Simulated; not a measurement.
# SnTe3: further runs on a relaxed guess, part 4 of 4

This session takes a relaxed cell of SnTe3 and sets out to see whether it has a gap, which orbitals make up the states near it and how charge is shared, tighten the relaxation, compute its phonons and get its elastic tensor.

DFT PBE, scalar-relativistic, plane waves, PAW. Earlier steps stand in the parts before.

## 6. Strained cells: the elastic tensor

input.yaml reads:

```yaml
crystal:
  lattice:
    - [6.0597675495, 0.0, 0.0]
    - [-3.0298837748, 5.2479126389, 0.0]
    - [0.0, 0.0, 4.2623235522]
  atoms:
    - { symbol: Sn, position: [0.0, 0.0, 0.5] }
    - { symbol: Te, position: [0.5977566791, 0.0, 0.0] }
    - { symbol: Te, position: [0.0, 0.5977566791, 0.0] }
    - { symbol: Te, position: [0.4022433209, 0.4022433209, 0.0] }
basis:
  ecutwfc: 420
kpoints:
  mp_grid: { grid: [12, 12, 10] }
hamiltonian:
  xc: pbe
scf:
  occupations: { method: fermi_dirac, width: 0.15 }
output:
  forces: true
  stress: true
  eigenvalues: true
elastic:
  mode: relaxed_ion
  amplitude: 0.005
  stencil: two_point
```

Run with:

```console
dft run input.yaml --threads 1 --pin off --max-ram 2560MiB --backend cpu --events-out ev --progress --plain --runs-dir out
```

Standard output:

```text
Warning: RAYON_NUM_THREADS=1 ignored (pool sized by the plan → 1); use --threads N
band count auto-derived: 41 (N_el = 62.0; filled up to band 31; 38 by the electrons, moments and atoms)
Engine: dft, x86_64-unknown-linux-gnu
Pseudopotentials: kind: paw
Pseudopotential: Sn, paw, valence charge 14, recommended cutoff 420 eV (normal), Sn.paw
Pseudopotential: Te, paw, valence charge 16, recommended cutoff 420 eV (normal), Te.paw
Functional definition: PBE
  parameter kappa = 0.804
  parameter beta = 0.06672455060314922
  exchange = pbe_x(kappa = kappa, mu = beta*pi^2/3)
  correlation = pbe_c(beta = beta)
Crystal: 4 atoms, lattice volume = 135.547 Å³
Basis set: ecut = 420 eV, 2685 PW (Γ), exchange–correlation on 90×90×60 points (8 copies of the dense FFT grid, shifted against one another)
Bands: 41, of which v1, the nominal top of the filled ones, is band 31 counted from 1 (30 counted from 0)
Symmetry: 12 space group operations
Space group: P-62m (ITA 189), of the structure as read, at distance tolerance 5.1e-5 Å
k-points: 114 of 1440 (time reversal used)
Non-local potential: Sn, projectors of the file, l = 0: 2, l = 1: 2, l = 2: 2, l = 3: 2
Non-local potential: Te, projectors of the file, l = 0: 2, l = 1: 2, l = 2: 2, l = 3: 2
PAW form: soft (Blöchl's): semilocal exchange-correlation on the pseudo side does not see the compensation charge
PAW one-centre angular grid: Sn, 590 points (default); XC on 64 Gauss nodes
PAW one-centre angular grid: Te, 590 points (default); XC on 64 Gauss nodes
Initial density: superposition of atomic densities (neutral atoms: chi_scale 0, normalization atom), corrected by the library's trained network
Initial wavefunctions: pseudopotential atomic-orbital guess
Functional: x = pbe(κ = 0.804, μ = 0.2195149727645171), c = pbe(β = 0.06672455060314922)
SCF iter   1: F=—  HF=-26963.969488 eV  |F-HF|=—  |Δ(HF+E_count)|=         —  Δρ=1.63e-3  dr2=3.30e-3  ethr=1.77e-3  ⟨swp⟩=10.1  Hψ=22888  notcnv=0  defer=56
preconditioner: auto → LDOS  [metal: Δε(μ)=0.027 eV  Ē_g=9.512 eV  σ=0.150 eV  W_gap=0.04  n_scr=32 (ndim 8)  ℏωp=15.0 eV  f_vac=0.043  D(μ)=2.33/eV (n_scr^D=8)  β→1.0]
SCF iter   2: F=—  HF=-26963.969620 eV  |F-HF|=—  |Δ(HF+E_count)|=   1.32e-4  Δρ=7.10e-4  dr2=6.41e-4  ethr=5.32e-6  ⟨swp⟩=2.2  Hψ=9168  notcnv=0  defer=57
SCF iter   3: F=—  HF=-26963.969378 eV  |F-HF|=—  |Δ(HF+E_count)|=   2.42e-4  Δρ=1.99e-4  dr2=3.50e-5  ethr=1.03e-6  ⟨swp⟩=2.0  Hψ=8123  notcnv=0  defer=57
SCF iter   4: F=—  HF=-26963.969352 eV  |F-HF|=—  |Δ(HF+E_count)|=   2.56e-5  Δρ=4.95e-5  dr2=2.86e-6  ethr=5.64e-8  ⟨swp⟩=2.0  Hψ=8173  notcnv=0  defer=57
SCF iter   5: F=—  HF=-26963.969361 eV  |F-HF|=—  |Δ(HF+E_count)|=   8.85e-6  Δρ=1.38e-5  dr2=2.02e-7  ethr=4.62e-9  ⟨swp⟩=2.0  Hψ=6499  notcnv=0  defer=57
SCF iter   6: F=—  HF=-26963.969361 eV  |F-HF|=—  |Δ(HF+E_count)|=   2.48e-8  Δρ=3.55e-6  dr2=1.35e-8  ethr=3.27e-10  ⟨swp⟩=2.9  Hψ=9175  notcnv=0  defer=57
SCF iter   7: F=—  HF=-26963.969361 eV  |F-HF|=—  |Δ(HF+E_count)|=  5.02e-10  Δρ=8.53e-7  dr2=9.65e-10  ethr=2.17e-11  ⟨swp⟩=2.0  Hψ=8123  notcnv=0  defer=57
SCF iter   8: F=—  HF=-26963.969361 eV  |F-HF|=—  |Δ(HF+E_count)|=  1.46e-11  Δρ=2.65e-7  dr2=1.01e-10  ethr=1.56e-12  ⟨swp⟩=2.0  Hψ=8158  notcnv=0  defer=57
SCF iter   9: F=—  HF=-26963.969361 eV  |F-HF|=—  |Δ(HF+E_count)|=  4.00e-11  Δρ=5.07e-8  dr2=3.01e-12  ethr=1.63e-13 (applied; sched 1.00e-12)  ⟨swp⟩=2.0  Hψ=8171  notcnv=0  defer=92
SCF iter  10: F=-26963.969361 eV  HF=-26963.969361 eV  |F-HF|=7.28e-12  |Δ(HF+E_count)|=    0.00e0  Δρ=7.88e-9  dr2=5.96e-14  ethr=1.00e-12  ⟨swp⟩=9.6  Hψ=22298  notcnv=0
SCF 1 converged in 10 iterations: F = -26963.969361 eV  dr2 = 5.96e-14
Crystal: 4 atoms, lattice volume = 134.869 Å³
Basis set: ecut = 420 eV, 2641 PW (Γ), exchange–correlation on 90×90×60 points (8 copies of the dense FFT grid, shifted against one another)
Symmetry: 4 space group operations
k-points: 258 of 1440 (time reversal used)
Initial density: handed on by an earlier stage of this run
Initial wavefunctions: pseudopotential atomic-orbital guess (no wavefunctions were taken with the density)
iter 1 solved again at ethr=7.02e-5 eV; its pass at ethr=3.10e-3 eV (dr2=4.35e-2 eV) is discarded
SCF iter   1: F=—  HF=-26963.993768 eV  |F-HF|=—  |Δ(HF+E_count)|=         —  Δρ=7.67e-3  dr2=4.83e-2  ethr=7.02e-5  ⟨swp⟩=1.9  Hψ=66234  notcnv=0
preconditioner: auto → LDOS  [metal: Δε(μ)=0.007 eV  Ē_g=9.530 eV  σ=0.150 eV  W_gap=0.01  n_scr=28 (ndim 8)  ℏωp=15.0 eV  f_vac=0.045  D(μ)=2.35/eV (n_scr^D=8)  β→1.0]
SCF iter   2: F=—  HF=-26963.973928 eV  |F-HF|=—  |Δ(HF+E_count)|=   1.98e-2  Δρ=2.82e-3  dr2=7.84e-3  ethr=7.02e-5  ⟨swp⟩=2.0  Hψ=19897  notcnv=0
SCF iter   3: F=—  HF=-26963.968823 eV  |F-HF|=—  |Δ(HF+E_count)|=   5.10e-3  Δρ=4.33e-4  dr2=2.01e-4  ethr=1.26e-5  ⟨swp⟩=2.0  Hψ=18659  notcnv=0
SCF iter   4: F=—  HF=-26963.968750 eV  |F-HF|=—  |Δ(HF+E_count)|=   7.32e-5  Δρ=9.82e-5  dr2=1.17e-5  ethr=3.25e-7  ⟨swp⟩=2.0  Hψ=18298  notcnv=0
SCF iter   5: F=—  HF=-26963.968731 eV  |F-HF|=—  |Δ(HF+E_count)|=   1.89e-5  Δρ=3.49e-5  dr2=1.46e-6  ethr=1.89e-8  ⟨swp⟩=2.0  Hψ=18882  notcnv=0
SCF iter   6: F=—  HF=-26963.968738 eV  |F-HF|=—  |Δ(HF+E_count)|=   7.40e-6  Δρ=1.06e-5  dr2=1.46e-7  ethr=2.36e-9  ⟨swp⟩=2.0  Hψ=18648  notcnv=0
SCF iter   7: F=—  HF=-26963.968738 eV  |F-HF|=—  |Δ(HF+E_count)|=   5.45e-9  Δρ=2.56e-6  dr2=1.05e-8  ethr=2.35e-10  ⟨swp⟩=2.0  Hψ=18690  notcnv=0
SCF iter   8: F=—  HF=-26963.968738 eV  |F-HF|=—  |Δ(HF+E_count)|=  2.95e-10  Δρ=5.05e-7  dr2=3.37e-10  ethr=1.69e-11  ⟨swp⟩=3.0  Hψ=21298  notcnv=0
SCF iter   9: F=—  HF=-26963.968738 eV  |F-HF|=—  |Δ(HF+E_count)|=  2.51e-10  Δρ=2.34e-7  dr2=1.00e-10  ethr=5.44e-13 (applied; sched 1.00e-12)  ⟨swp⟩=2.0  Hψ=18405  notcnv=0
SCF iter  10: F=—  HF=-26963.968738 eV  |F-HF|=—  |Δ(HF+E_count)|=  7.28e-12  Δρ=6.87e-8  dr2=6.08e-12  ethr=1.62e-13 (applied; sched 1.00e-12)  ⟨swp⟩=2.0  Hψ=18010  notcnv=0
SCF iter  11: F=—  HF=-26963.968738 eV  |F-HF|=—  |Δ(HF+E_count)|=  7.28e-12  Δρ=1.30e-8  dr2=2.31e-13  ethr=9.80e-15 (applied; sched 1.00e-12)  ⟨swp⟩=2.8  Hψ=19130  notcnv=0
SCF iter  12: F=-26963.968738 eV  HF=-26963.968738 eV  |F-HF|=3.64e-12  |Δ(HF+E_count)|=    0.00e0  Δρ=5.73e-9  dr2=4.87e-14  ethr=1.00e-12  ⟨swp⟩=4.9  Hψ=33645  notcnv=0
SCF 2 converged in 12 iterations: F = -26963.968738 eV  dr2 = 4.87e-14
relax step   1: F+E_penalty+E_count = -26963.96873811 eV  Δ(F+E_penalty+E_count) = +0.000e0 eV  max|allowed force component| = 1.109e-2 eV/Å  Δτ_max = 0.0000 Å  (12 SCF iters, accepted)
Initial wavefunctions: those handed on with the density
iter 1 solved again at ethr=1.02e-8 eV; its pass at ethr=3.10e-3 eV (dr2=6.35e-6 eV) is discarded
SCF iter   1: F=—  HF=-26963.968823 eV  |F-HF|=—  |Δ(HF+E_count)|=         —  Δρ=7.17e-5  dr2=6.56e-6  ethr=1.02e-8  ⟨swp⟩=2.5  Hψ=43621  notcnv=0  defer=65
preconditioner: auto → LDOS  [metal: Δε(μ)=0.007 eV  Ē_g=9.533 eV  σ=0.150 eV  W_gap=0.01  n_scr=28 (ndim 8)  ℏωp=15.0 eV  f_vac=0.044  D(μ)=2.32/eV (n_scr^D=8)  β→1.0]
SCF iter   2: F=—  HF=-26963.968803 eV  |F-HF|=—  |Δ(HF+E_count)|=   2.01e-5  Δρ=1.85e-5  dr2=5.13e-7  ethr=1.02e-8  ⟨swp⟩=2.0  Hψ=13151  notcnv=0  defer=65
SCF iter   3: F=—  HF=-26963.968804 eV  |F-HF|=—  |Δ(HF+E_count)|=   9.91e-7  Δρ=1.19e-5  dr2=2.82e-7  ethr=8.27e-10  ⟨swp⟩=2.0  Hψ=18455  notcnv=0  defer=65
SCF iter   4: F=—  HF=-26963.968804 eV  |F-HF|=—  |Δ(HF+E_count)|=   8.42e-8  Δρ=1.78e-6  dr2=4.21e-9  ethr=4.54e-10  ⟨swp⟩=2.5  Hψ=19446  notcnv=0  defer=65
SCF iter   5: F=—  HF=-26963.968804 eV  |F-HF|=—  |Δ(HF+E_count)|=  6.73e-10  Δρ=4.88e-7  dr2=2.63e-10  ethr=6.79e-12  ⟨swp⟩=3.0  Hψ=19715  notcnv=0  defer=65
SCF iter   6: F=—  HF=-26963.968804 eV  |F-HF|=—  |Δ(HF+E_count)|=  9.09e-11  Δρ=1.59e-7  dr2=3.18e-11  ethr=4.24e-13 (applied; sched 1.00e-12)  ⟨swp⟩=2.0  Hψ=18365  notcnv=0  defer=278
SCF iter   7: F=—  HF=-26963.968804 eV  |F-HF|=—  |Δ(HF+E_count)|=  1.09e-11  Δρ=2.75e-8  dr2=9.40e-13  ethr=5.13e-14 (applied; sched 1.00e-12)  ⟨swp⟩=2.0  Hψ=18380  notcnv=0  defer=288
SCF iter   8: F=-26963.968804 eV  HF=-26963.968804 eV  |F-HF|=0.00e0  |Δ(HF+E_count)|=    0.00e0  Δρ=6.70e-9  dr2=6.24e-14  ethr=1.00e-12  ⟨swp⟩=5.1  Hψ=34631  notcnv=0
SCF 3 converged in 8 iterations: F = -26963.968804 eV  dr2 = 6.24e-14
relax step   2: F+E_penalty+E_count = -26963.96880400 eV  Δ(F+E_penalty+E_count) = -6.589e-5 eV  max|allowed force component| = 1.348e-2 eV/Å  Δτ_max = 0.0018 Å  (8 SCF iters, accepted)
SCF iter   1: F=—  HF=-26963.968933 eV  |F-HF|=—  |Δ(HF+E_count)|=         —  Δρ=8.80e-5  dr2=8.77e-6  ethr=1.85e-7  ⟨swp⟩=10.2  Hψ=40557  notcnv=0  defer=261
preconditioner: auto → LDOS  [metal: Δε(μ)=0.004 eV  Ē_g=9.533 eV  σ=0.150 eV  W_gap=0.01  n_scr=28 (ndim 8)  ℏωp=15.0 eV  f_vac=0.044  D(μ)=2.32/eV (n_scr^D=8)  β→1.0]
SCF iter   2: F=—  HF=-26963.968912 eV  |F-HF|=—  |Δ(HF+E_count)|=   2.02e-5  Δρ=2.65e-5  dr2=1.24e-6  ethr=1.41e-8  ⟨swp⟩=2.5  Hψ=19847  notcnv=0  defer=261
SCF iter   3: F=—  HF=-26963.968917 eV  |F-HF|=—  |Δ(HF+E_count)|=   4.20e-6  Δρ=1.92e-5  dr2=7.20e-7  ethr=2.00e-9  ⟨swp⟩=2.0  Hψ=18484  notcnv=0  defer=261
SCF iter   4: F=—  HF=-26963.968916 eV  |F-HF|=—  |Δ(HF+E_count)|=   2.18e-7  Δρ=4.03e-6  dr2=2.32e-8  ethr=1.16e-9  ⟨swp⟩=2.2  Hψ=15414  notcnv=0  defer=261
SCF iter   5: F=—  HF=-26963.968916 eV  |F-HF|=—  |Δ(HF+E_count)|=   4.47e-9  Δρ=9.82e-7  dr2=1.58e-9  ethr=3.75e-11  ⟨swp⟩=2.0  Hψ=18384  notcnv=0  defer=261
SCF iter   6: F=—  HF=-26963.968916 eV  |F-HF|=—  |Δ(HF+E_count)|=  2.47e-10  Δρ=2.05e-7  dr2=4.36e-11  ethr=2.56e-12  ⟨swp⟩=2.0  Hψ=18566  notcnv=0  defer=261
SCF iter   7: F=—  HF=-26963.968916 eV  |F-HF|=—  |Δ(HF+E_count)|=  2.18e-11  Δρ=3.21e-8  dr2=1.10e-12  ethr=7.04e-14 (applied; sched 1.00e-12)  ⟨swp⟩=2.0  Hψ=18464  notcnv=0  defer=288
SCF iter   8: F=—  HF=-26963.968916 eV  |F-HF|=—  |Δ(HF+E_count)|=  7.28e-12  Δρ=1.08e-8  dr2=1.17e-13  ethr=1.00e-12  ⟨swp⟩=5.2  Hψ=34994  notcnv=0
SCF iter   9: F=-26963.968916 eV  HF=-26963.968916 eV  |F-HF|=0.00e0  |Δ(HF+E_count)|=  7.28e-12  Δρ=3.66e-9  dr2=1.51e-14  ethr=1.00e-12  ⟨swp⟩=4.2  Hψ=30922  notcnv=0
SCF 4 converged in 9 iterations: F = -26963.968916 eV  dr2 = 1.51e-14
relax step   3: F+E_penalty+E_count = -26963.96891640 eV  Δ(F+E_penalty+E_count) = -1.124e-4 eV  max|allowed force component| = 1.803e-2 eV/Å  Δτ_max = 0.0026 Å  (9 SCF iters, accepted)
[... from here on, the SCF cycles and remarks between the steps are left out ...]
relax step   4: F+E_penalty+E_count = -26963.96958285 eV  Δ(F+E_penalty+E_count) = -6.664e-4 eV  max|allowed force component| = 3.095e-2 eV/Å  Δτ_max = 0.0087 Å  (10 SCF iters, accepted)
relax step   5: F+E_penalty+E_count = -26963.97224475 eV  Δ(F+E_penalty+E_count) = -2.662e-3 eV  max|allowed force component| = 5.664e-2 eV/Å  Δτ_max = 0.0185 Å  (10 SCF iters, accepted)
relax step   6: F+E_penalty+E_count = -26963.98199847 eV  Δ(F+E_penalty+E_count) = -9.754e-3 eV  max|allowed force component| = 9.052e-2 eV/Å  Δτ_max = 0.0402 Å  (11 SCF iters, accepted)
relax step   7: F+E_penalty+E_count = -26963.98402640 eV  Δ(F+E_penalty+E_count) = -2.028e-3 eV  max|allowed force component| = 3.092e-1 eV/Å  Δτ_max = 0.1201 Å  (12 SCF iters, accepted)
relax step   8: F+E_penalty+E_count = -26963.99293175 eV  Δ(F+E_penalty+E_count) = -8.905e-3 eV  max|allowed force component| = 1.168e-1 eV/Å  Δτ_max = 0.0846 Å  (12 SCF iters, accepted)
relax step   9: F+E_penalty+E_count = -26963.99708130 eV  Δ(F+E_penalty+E_count) = -4.150e-3 eV  max|allowed force component| = 3.138e-2 eV/Å  Δτ_max = 0.0390 Å  (11 SCF iters, accepted)
relax step  10: F+E_penalty+E_count = -26963.99724707 eV  Δ(F+E_penalty+E_count) = -1.658e-4 eV  max|allowed force component| = 9.901e-3 eV/Å  Δτ_max = 0.0083 Å  (9 SCF iters, accepted)
relax step  11: F+E_penalty+E_count = -26963.99729099 eV  Δ(F+E_penalty+E_count) = -4.392e-5 eV  max|allowed force component| = 4.867e-4 eV/Å  Δτ_max = 0.0032 Å  (9 SCF iters, accepted)
relax step  12: F+E_penalty+E_count = -26963.99729110 eV  Δ(F+E_penalty+E_count) = -1.171e-7 eV  max|allowed force component| = 1.429e-4 eV/Å  Δτ_max = 0.0002 Å  (7 SCF iters, accepted)
relax step  13: F+E_penalty+E_count = -26963.99729111 eV  Δ(F+E_penalty+E_count) = -8.782e-9 eV  max|allowed force component| = 3.503e-6 eV/Å  Δτ_max = 0.0000 Å  (6 SCF iters, accepted)
relax step   1: F+E_penalty+E_count = -26963.96876079 eV  Δ(F+E_penalty+E_count) = +0.000e0 eV  max|allowed force component| = 1.168e-2 eV/Å  Δτ_max = 0.0000 Å  (12 SCF iters, accepted)
relax step   2: F+E_penalty+E_count = -26963.96882759 eV  Δ(F+E_penalty+E_count) = -6.681e-5 eV  max|allowed force component| = 1.439e-2 eV/Å  Δτ_max = 0.0020 Å  (8 SCF iters, accepted)
relax step   3: F+E_penalty+E_count = -26963.96895666 eV  Δ(F+E_penalty+E_count) = -1.291e-4 eV  max|allowed force component| = 2.035e-2 eV/Å  Δτ_max = 0.0028 Å  (9 SCF iters, accepted)
SCF iter   1: F=—  HF=-26963.969710 eV  |F-HF|=—  |Δ(HF+E_count)|=         —  Δρ=2.99e-4  dr2=1.03e-4  ethr=1.54e-6  ⟨swp⟩=10.5  Hψ=42210  notcnv=0  defer=250
preconditioner: auto → LDOS  [metal: Δε(μ)=0.004 eV  Ē_g=9.488 eV  σ=0.150 eV  W_gap=0.01  n_scr=30 (ndim 8)  ℏωp=14.9 eV  f_vac=0.045  D(μ)=2.36/eV (n_scr^D=8)  β→1.0]
SCF iter   2: F=—  HF=-26963.969707 eV  |F-HF|=—  |Δ(HF+E_count)|=   3.65e-6  Δρ=8.90e-5  dr2=1.34e-5  ethr=1.67e-7  ⟨swp⟩=2.3  Hψ=18815  notcnv=0  defer=250
SCF iter   3: F=—  HF=-26963.969687 eV  |F-HF|=—  |Δ(HF+E_count)|=   2.00e-5  Δρ=6.27e-5  dr2=7.58e-6  ethr=2.17e-8  ⟨swp⟩=2.0  Hψ=18482  notcnv=0  defer=250
SCF iter   4: F=—  HF=-26963.969684 eV  |F-HF|=—  |Δ(HF+E_count)|=   2.72e-6  Δρ=1.28e-5  dr2=2.27e-7  ethr=1.22e-8  ⟨swp⟩=2.4  Hψ=17283  notcnv=0  defer=250
SCF iter   5: F=—  HF=-26963.969681 eV  |F-HF|=—  |Δ(HF+E_count)|=   2.43e-6  Δρ=3.21e-6  dr2=1.67e-8  ethr=3.67e-10  ⟨swp⟩=2.0  Hψ=18245  notcnv=0  defer=250
SCF iter   6: F=—  HF=-26963.969681 eV  |F-HF|=—  |Δ(HF+E_count)|=   2.37e-9  Δρ=6.84e-7  dr2=4.74e-10  ethr=2.69e-11  ⟨swp⟩=2.0  Hψ=18527  notcnv=0  defer=250
SCF iter   7: F=—  HF=-26963.969681 eV  |F-HF|=—  |Δ(HF+E_count)|=  3.06e-10  Δρ=1.04e-7  dr2=1.19e-11  ethr=7.64e-13 (applied; sched 1.00e-12)  ⟨swp⟩=2.0  Hψ=18385  notcnv=0  defer=276
SCF iter   8: F=—  HF=-26963.969681 eV  |F-HF|=—  |Δ(HF+E_count)|=  1.46e-11  Δρ=3.39e-8  dr2=1.31e-12  ethr=1.92e-14 (applied; sched 1.00e-12)  ⟨swp⟩=2.0  Hψ=18401  notcnv=0  defer=284
SCF iter   9: F=—  HF=-26963.969681 eV  |F-HF|=—  |Δ(HF+E_count)|=  3.64e-12  Δρ=9.98e-9  dr2=1.15e-13  ethr=2.11e-15 (applied; sched 1.00e-12)  ⟨swp⟩=2.0  Hψ=18439  notcnv=0  defer=284
SCF iter  10: F=-26963.969681 eV  HF=-26963.969681 eV  |F-HF|=1.46e-11  |Δ(HF+E_count)|=  7.28e-12  Δρ=2.65e-9  dr2=5.86e-15  ethr=1.00e-12  ⟨swp⟩=4.9  Hψ=32977  notcnv=0
SCF 19 converged in 10 iterations: F = -26963.969681 eV  dr2 = 5.86e-15
relax step   4: F+E_penalty+E_count = -26963.96968140 eV  Δ(F+E_penalty+E_count) = -7.247e-4 eV  max|allowed force component| = 3.712e-2 eV/Å  Δτ_max = 0.0085 Å  (10 SCF iters, accepted)
SCF iter   1: F=—  HF=-26963.973440 eV  |F-HF|=—  |Δ(HF+E_count)|=         —  Δρ=6.97e-4  dr2=5.71e-4  ethr=1.27e-5  ⟨swp⟩=10.5  Hψ=43763  notcnv=0  defer=23
preconditioner: auto → LDOS  [metal: Δε(μ)=0.002 eV  Ē_g=9.490 eV  σ=0.150 eV  W_gap=0.00  n_scr=30 (ndim 8)  ℏωp=14.9 eV  f_vac=0.044  D(μ)=2.31/eV (n_scr^D=8)  β→1.0]
SCF iter   2: F=—  HF=-26963.973427 eV  |F-HF|=—  |Δ(HF+E_count)|=   1.33e-5  Δρ=2.29e-4  dr2=8.83e-5  ethr=9.21e-7  ⟨swp⟩=2.5  Hψ=20817  notcnv=0  defer=22
SCF iter   3: F=—  HF=-26963.973399 eV  |F-HF|=—  |Δ(HF+E_count)|=   2.74e-5  Δρ=1.53e-4  dr2=4.40e-5  ethr=1.42e-7  ⟨swp⟩=2.0  Hψ=18407  notcnv=0  defer=22
SCF iter   4: F=—  HF=-26963.973388 eV  |F-HF|=—  |Δ(HF+E_count)|=   1.18e-5  Δρ=5.42e-5  dr2=4.62e-6  ethr=7.09e-8  ⟨swp⟩=2.8  Hψ=18439  notcnv=0  defer=22
SCF iter   5: F=—  HF=-26963.973389 eV  |F-HF|=—  |Δ(HF+E_count)|=   1.29e-6  Δρ=1.46e-5  dr2=3.94e-7  ethr=7.45e-9  ⟨swp⟩=2.2  Hψ=17681  notcnv=0  defer=22
SCF iter   6: F=—  HF=-26963.973389 eV  |F-HF|=—  |Δ(HF+E_count)|=   1.07e-7  Δρ=2.32e-6  dr2=6.74e-9  ethr=6.36e-10  ⟨swp⟩=2.4  Hψ=15307  notcnv=0  defer=22
SCF iter   7: F=—  HF=-26963.973389 eV  |F-HF|=—  |Δ(HF+E_count)|=  3.06e-10  Δρ=3.63e-7  dr2=1.60e-10  ethr=1.09e-11  ⟨swp⟩=2.0  Hψ=18566  notcnv=0  defer=22
SCF iter   8: F=—  HF=-26963.973389 eV  |F-HF|=—  |Δ(HF+E_count)|=  6.55e-11  Δρ=1.30e-7  dr2=2.37e-11  ethr=2.58e-13 (applied; sched 1.00e-12)  ⟨swp⟩=2.0  Hψ=18627  notcnv=0  defer=228
SCF iter   9: F=—  HF=-26963.973389 eV  |F-HF|=—  |Δ(HF+E_count)|=  3.64e-12  Δρ=2.83e-8  dr2=7.35e-13  ethr=3.82e-14 (applied; sched 1.00e-12)  ⟨swp⟩=2.0  Hψ=18391  notcnv=0  defer=281
Step cancelled. What follows is not a result of the run: it is the report of the last solve that finished, which converged after 10 SCF iterations.
Free energy (F): -26963.969681 eV
Harris-Foulkes:  -26963.969681 eV  (|F-HF|=1.46e-11)
Internal energy: -26963.795766 eV  (E = F + TS)
E sigma→0 (E₀):  -26963.882724 eV
Entropy (-TS):   -0.173915 eV (-43.479 meV/atom)
Fermi energy:    8.361653 eV
--- Per-component energies (eV) ---
  E_band       = -920.210766
  E_kinetic    = 724.208315
  E_local      = -4921.474037  (includes V_loc(G=0)·N_el)
  E_nonlocal   = -964.243698
  E_hartree    = 3068.521678
  E_xc         = -754.556814
  E_vxc        = -406.769801  (∫ρ·V_xc dr)
  E_paw        = -18119.447624  (= ΣΔE_a)
  E_vpaw       = -1488.974342  (= ΣTr[D̂ρ^β])
  E_aug_tail   = -0.000557  (compensation charges beyond the density's cutoff)
  E_ewald      = -5996.803029
  E_smearing   = -0.173915  (= −TS)
  E_closure    = 0.000000  (closes the sum)
  Σ components = -26963.969681   (vs F -26963.969681, Δ=0.00e0)
--- Forces (eV/Å), atoms counted from 1 ---
  atom   1  Sn     0.00447023     0.00000000     0.00000000
  atom   2  Te     0.03712327     0.00000000     0.00000000
  atom   3  Te    -0.02079675    -0.03263664     0.00000000
  atom   4  Te    -0.02079675     0.03263664     0.00000000
  max |Σ_I F_I| component: 9.96e-9 eV/Å
End of that report.
Error: SIGTERM received: cancelled by the caller after 9 completed SCF iterations
```

Run time: 21 min. Hardware: 1 thread of Intel Xeon 6975P-C (Granite Rapids), shared host.

The run hit its time limit, so its numbers aren't used.

## 7. What came out

The summary covers parts 1 to 4.

```
                       quantity                                  value
                            gap                           none (metal)
      states at the Fermi level                   2.03 per eV per cell
                  Bader charges                   Sn +0.67, Te -0.22 e
highest frequency on the q mesh                               114 cm⁻¹
      lowest mode on the q mesh  68i cm⁻¹ at q = (0.000, 0.000, 0.000)
```

Bands cross the Fermi level: a metal at this level of theory. Of the projected weight within 0.25 eV of the Fermi level, the largest part is Te 5p (81 %). Bader charges reach 0.7 e, so charge transfer in this metal is moderate. The structure is dynamically unstable: at q = (0.00, 0.00, 0.00) a mode is imaginary, 68i cm⁻¹, so the cell with that distortion lies lower. The q mesh is coarse, so values between its points are rough. These runs have no spin-orbit coupling; with Te it would split and shift bands. In a metal such response values depend on mesh and smearing, which were not converged here.
